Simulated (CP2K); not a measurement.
# CH7FSiSn (SMILES [F][SnH2][CH2][SiH3]) at MNDO

Aim: the vertical electron affinity of CH7FSiSn at MNDO, from 2 runs. 

Program for the calculation: CP2K 2026.2.

2 further runs of the same task are left out: 2 set aside as unsound or not needed.

## Step 1: The molecule

CH7FSiSn: 11 atoms, total charge 0, spin state singlet. SMILES: `[F][SnH2][CH2][SiH3]`. Geometry: a GFN2-xTB relaxation, a rough one for these elements and not checked as a minimum. This is one conformer, not always the lowest.

Bond lengths: F1–Sn2 1.956 Å, Sn2–C3 2.164 Å, C3–Si4 1.907 Å, Sn2–H5 1.698 Å, Sn2–H6 1.706 Å, C3–H7 1.087 Å, C3–H8 1.088 Å, Si4–H9 1.457 Å, Si4–H10 1.465 Å, Si4–H11 1.465 Å. Some angles: F1–Sn2–C3 103.6°, Sn2–C3–Si4 114.1°, F1–Sn2–H5 100.6°, F1–Sn2–H6 100.6°, C3–Sn2–H5 119.6°, C3–Sn2–H6 119.0°, Sn2–C3–H7 107.4°, Sn2–C3–H8 105.7°, Si4–C3–H7 111.0°, Si4–C3–H8 110.7°.

## Step 2: Energy and gradient at MNDO

Contents of run.inp:

```
&GLOBAL
   PROJECT run
   RUN_TYPE ENERGY_FORCE
   PRINT_LEVEL MEDIUM
&END
&FORCE_EVAL
   METHOD Quickstep
   &DFT
      # Quickstep
      &QS
         METHOD MNDO
         EPS_DEFAULT 1.0E-10
         &SE
            &COULOMB
               CUTOFF [angstrom] 50
               RC_RANGE [angstrom] 0
            &END
            &EXCHANGE
               CUTOFF [angstrom] 50
               RC_RANGE [angstrom] 0
            &END
         &END
      &END
      # isolated system
      &POISSON
         PERIODIC NONE
         POISSON_SOLVER ANALYTIC
      &END
      &SCF
         SCF_GUESS ATOMIC
         EPS_SCF 1.0E-07
         MAX_SCF 100
         &DIAGONALIZATION
            ALGORITHM STANDARD
         &END
         &MIXING
            METHOD DIRECT_P_MIXING
            ALPHA 0.4
         &END
      &END
      # extra output
      &PRINT
         &MOMENTS
            PERIODIC F
            REFERENCE COM
            MAX_MOMENT 1
         &END
         &MO ON
            ENERGIES T
            OCCUPATION_NUMBERS T
            NDIGITS 6
            &EACH
               QS_SCF 0
            &END
            ADD_LAST NUMERIC
         &END
         &HIRSHFELD OFF
         &END
      &END
   &END
   # atoms, cell and kinds
   &SUBSYS
      # box in angstrom
      &CELL
         ABC 15.5 17.5 16
         PERIODIC NONE
      &END
      &COORD
         F     -1.974790     1.665890     0.257730
         Sn    -0.034430     1.645470     0.501210
         C      0.438610    -0.462420     0.633400
         Si    -0.034040    -1.464460    -0.918740
         H      0.459430     2.533130    -0.859630
         H      0.116640     2.617170     1.895560
         H      1.501940    -0.545160     0.842510
         H     -0.098330    -0.830030     1.505900
         H     -1.475410    -1.418230    -1.123030
         H      0.684810    -0.905190    -2.066200
         H      0.415580    -2.836150    -0.668690
      &END
      &TOPOLOGY
         &CENTER_COORDINATES
         &END
      &END
   &END
   # extra output
   &PRINT
      &FORCES ON
      &END
   &END
&END
```

Command:

```
$ OMP_NUM_THREADS=1 cp2k.psmp -i run.inp > run.out 2>&1
```

Output:

```text
CP2K| version string:                                       CP2K version 2026.2
[...]
 GLOBAL| Method name                                                        CP2K
[...]
 GLOBAL| Run type                                                   ENERGY_FORCE
[...]
                             - Atoms:                                         11
[...]
                             - Spherical basis functions:                     23
[...]
 Number of electrons:                                                         26
[...]
     1 P_Mix/Diag. 0.40E+00    0.0     0.83050591       -27.3097585491 -2.73E+01
[...]
    22 DIIS/Diag.  0.57E-07    0.0     0.00000007       -32.6455062724 -4.26E-14
  *** SCF run converged in    22 steps ***
  Core-core repulsion energy [eV]:                           1403.95404493777278
  Core Hamiltonian energy [eV]:                             -1403.59700589097497
  Two-electron integral energy [eV]:                        -1777.37288283247790
  Electronic energy [eV]:                                   -2292.28344730721392
  Total energy [eV]:                                         -888.32940236944114
  Atomic reference energy [eV]:                               887.56809967516062
  Heat of formation [kcal/mol]:                               -17.55605858697314
[...]
 SE_DIPOLE| Moment [Debye]         -3.18271085       1.48371322      -0.20336573
 SE_DIPOLE| Derivative [a.u.]       0.00000000       0.00000000       0.00000000
 ENERGY| Total FORCE_EVAL ( QS ) energy [hartree]            -32.645506272383450
 FORCES| Atomic forces [hartree/bohr]
 FORCES|   Atom     x               y               z               |f|
 FORCES|      1  2.40262489E-02 -8.11123545E-04  3.18239463E-03   2.42496637E-02
 FORCES|      2 -1.23161518E-02  9.57795232E-03  5.86676763E-04   1.56131020E-02
 FORCES|      3 -1.84226715E-02  8.47537130E-03 -3.81289526E-02   4.31861525E-02
 FORCES|      4  4.90721986E-03  5.93942635E-03  8.12994453E-03   1.12006067E-02
 FORCES|      5 -5.94929462E-03 -1.76872699E-02  2.29088923E-02   2.95474359E-02
 FORCES|      6 -3.67388007E-04 -2.00207508E-02 -2.44673873E-02   3.16167436E-02
 FORCES|      7  9.97915195E-03  2.32100310E-03 -1.01938953E-04   1.02460197E-02
 FORCES|      8 -6.32895480E-03 -1.36274995E-03  6.77246685E-03   9.36904816E-03
 FORCES|      9  3.04814659E-02 -2.47497917E-03  3.35428440E-03   3.07651834E-02
 FORCES|     10 -1.58554979E-02 -1.28911183E-02  2.40513445E-02   3.15601793E-02
 FORCES|     11 -1.01541280E-02  2.89342386E-02 -6.28772521E-03   3.13022677E-02
 FORCES| Sum    -3.60822483E-16  1.66533454E-16  1.66533454E-16
 FORCES| Total atomic force                                       4.30882405E-16
[...]
```

Run time: 1.1 s. Hardware: 1 thread of Intel Xeon Platinum 8488C (Sapphire Rapids), shared host; peak memory 0.19 GiB.

## Step 3: The doublet anion, same level

Contents of job.inp:

```
&GLOBAL
  PROJECT job
  RUN_TYPE ENERGY_FORCE
  PRINT_LEVEL MEDIUM
&END GLOBAL

&FORCE_EVAL
  METHOD Quickstep
  &DFT
    CHARGE -1
    MULTIPLICITY 2
    UNRESTRICTED_KOHN_SHAM T
    &QS
      METHOD MNDO
      EPS_DEFAULT 1.0E-10
      &SE
        &COULOMB
          CUTOFF [angstrom] 50
          RC_RANGE [angstrom] 0
        &END COULOMB
        &EXCHANGE
          CUTOFF [angstrom] 50
          RC_RANGE [angstrom] 0
        &END EXCHANGE
      &END SE
    &END QS
    &POISSON
      PERIODIC NONE
      POISSON_SOLVER ANALYTIC
    &END POISSON
    &SCF
      SCF_GUESS ATOMIC
      EPS_SCF 1.0E-07
      MAX_SCF 150
      ADDED_MOS 8
      &DIAGONALIZATION
        ALGORITHM STANDARD
      &END DIAGONALIZATION
      &MIXING
        METHOD DIRECT_P_MIXING
        ALPHA 0.4
      &END MIXING
    &END SCF
    &PRINT
      &MOMENTS
        PERIODIC F
        REFERENCE COM
        MAX_MOMENT 1
      &END MOMENTS
      &MO ON
        ENERGIES T
        OCCUPATION_NUMBERS T
        NDIGITS 6
        &EACH
          QS_SCF 0
        &END EACH
        ADD_LAST NUMERIC
      &END MO
      &HIRSHFELD OFF
      &END HIRSHFELD
    &END PRINT
  &END DFT
  &SUBSYS
    &CELL
      ABC 15.5 17.5 16
      PERIODIC NONE
    &END CELL
    &COORD
      F     -1.974790     1.665890     0.257730
      Sn    -0.034430     1.645470     0.501210
      C      0.438610    -0.462420     0.633400
      Si    -0.034040    -1.464460    -0.918740
      H      0.459430     2.533130    -0.859630
      H      0.116640     2.617170     1.895560
      H      1.501940    -0.545160     0.842510
      H     -0.098330    -0.830030     1.505900
      H     -1.475410    -1.418230    -1.123030
      H      0.684810    -0.905190    -2.066200
      H      0.415580    -2.836150    -0.668690
    &END COORD
    &TOPOLOGY
      &CENTER_COORDINATES
      &END CENTER_COORDINATES
    &END TOPOLOGY
  &END SUBSYS
  &PRINT
    &FORCES ON
    &END FORCES
  &END PRINT
&END FORCE_EVAL
```

Command:

```
$ OMP_NUM_THREADS=1 cp2k.psmp -i job.inp -o job.out
```

Output:

```text
CP2K| version string:                                       CP2K version 2026.2
[...]
 GLOBAL| Method name                                                        CP2K
[...]
 GLOBAL| Run type                                                   ENERGY_FORCE
[...]
                             - Atoms:                                         11
[...]
                             - Spherical basis functions:                     23
[...]
 Number of electrons:                                                         14
[...]
     1 P_Mix/Diag. 0.40E+00    0.0     0.46484824       -27.5426140959 -2.75E+01
[...]
    27 DIIS/Diag.  0.73E-07    0.0     0.00000010       -32.7131622729 -1.71E-13
  *** SCF run converged in    27 steps ***
  Core-core repulsion energy [eV]:                           1403.95404493777278
  Core Hamiltonian energy [eV]:                             -1427.02060930224366
  Two-electron integral energy [eV]:                        -1734.20770281152613
  Electronic energy [eV]:                                   -2294.12446070800661
  Total energy [eV]:                                         -890.17041577023406
  Atomic reference energy [eV]:                               887.56809967516062
  Heat of formation [kcal/mol]:                               -60.01083953880950
[...]
 SE_DIPOLE| Moment [Debye]         -1.25656773       2.35207301       0.53243297
 SE_DIPOLE| Derivative [a.u.]       0.00000000       0.00000000       0.00000000
 ENERGY| Total FORCE_EVAL ( QS ) energy [hartree]            -32.713162272919703
 FORCES| Atomic forces [hartree/bohr]
 FORCES|   Atom     x               y               z               |f|
 FORCES|      1  1.07335428E-02  1.15379587E-03  1.85661813E-03   1.09538677E-02
 FORCES|      2  3.68791255E-03  8.50699272E-03  1.23866748E-03   9.35435307E-03
 FORCES|      3 -2.07370137E-02 -2.18563512E-02 -4.63875130E-02   5.53129749E-02
 FORCES|      4  1.14866963E-02  3.11014356E-02  3.21279729E-02   4.61676308E-02
 FORCES|      5 -6.52906000E-03 -7.80547357E-03  1.13020447E-02   1.52082299E-02
 FORCES|      6 -3.75483390E-03 -1.03144280E-02 -1.42049580E-02   1.79517976E-02
 FORCES|      7  9.70644444E-03  3.14474303E-03 -3.31177806E-04   1.02085332E-02
 FORCES|      8 -6.23198895E-03 -1.56746570E-03  6.86824131E-03   9.40570963E-03
 FORCES|      9  2.73713141E-02 -7.07020740E-03 -5.26336263E-04   2.82746122E-02
 FORCES|     10 -1.54020049E-02 -1.71014604E-02  1.80849666E-02   2.92702531E-02
 FORCES|     11 -1.03310087E-02  2.18084190E-02 -1.00285261E-02   2.61325126E-02
 FORCES| Sum    -5.41233725E-16 -4.85722573E-16  5.55111512E-17
 FORCES| Total atomic force                                       7.29343438E-16
[...]
```

It took 1.1 s on 1 thread of Intel Xeon Platinum 8488C (Sapphire Rapids), shared host; peak memory 0.18 GiB.

## Step 4: What came out

Level: MNDO.

```
                                                   quantity           value
                             singlet CH7FSiSn: total energy    -32.64551 Eh
                            singlet CH7FSiSn: dipole moment          3.52 D
                              singlet CH7FSiSn: HOMO energy       -11.03 eV
singlet CH7FSiSn: heat of formation at this unrelaxed shape  -17.6 kcal/mol
                 singlet CH7FSiSn: largest force on an atom      2.221 eV/Å
                                doublet anion: total energy    -32.71316 Eh
          doublet anion: HOMO energy (highest over α and β)        -2.34 eV
           doublet anion: LUMO energy (lowest over α and β)         5.30 eV
   doublet anion: heat of formation at this unrelaxed shape  -60.0 kcal/mol
                    doublet anion: largest force on an atom      2.844 eV/Å
          vertical electron affinity (to the doublet anion)        1.841 eV
```

**Reading.** At fixed nuclei the extra electron is bound by 1.84 eV (42 kcal/mol). The largest force (singlet CH7FSiSn) is 2.22 eV/Å: the shape isn't a stationary point for this species at this level. A minimal valence basis can't be trusted even for the sign of an electron affinity.
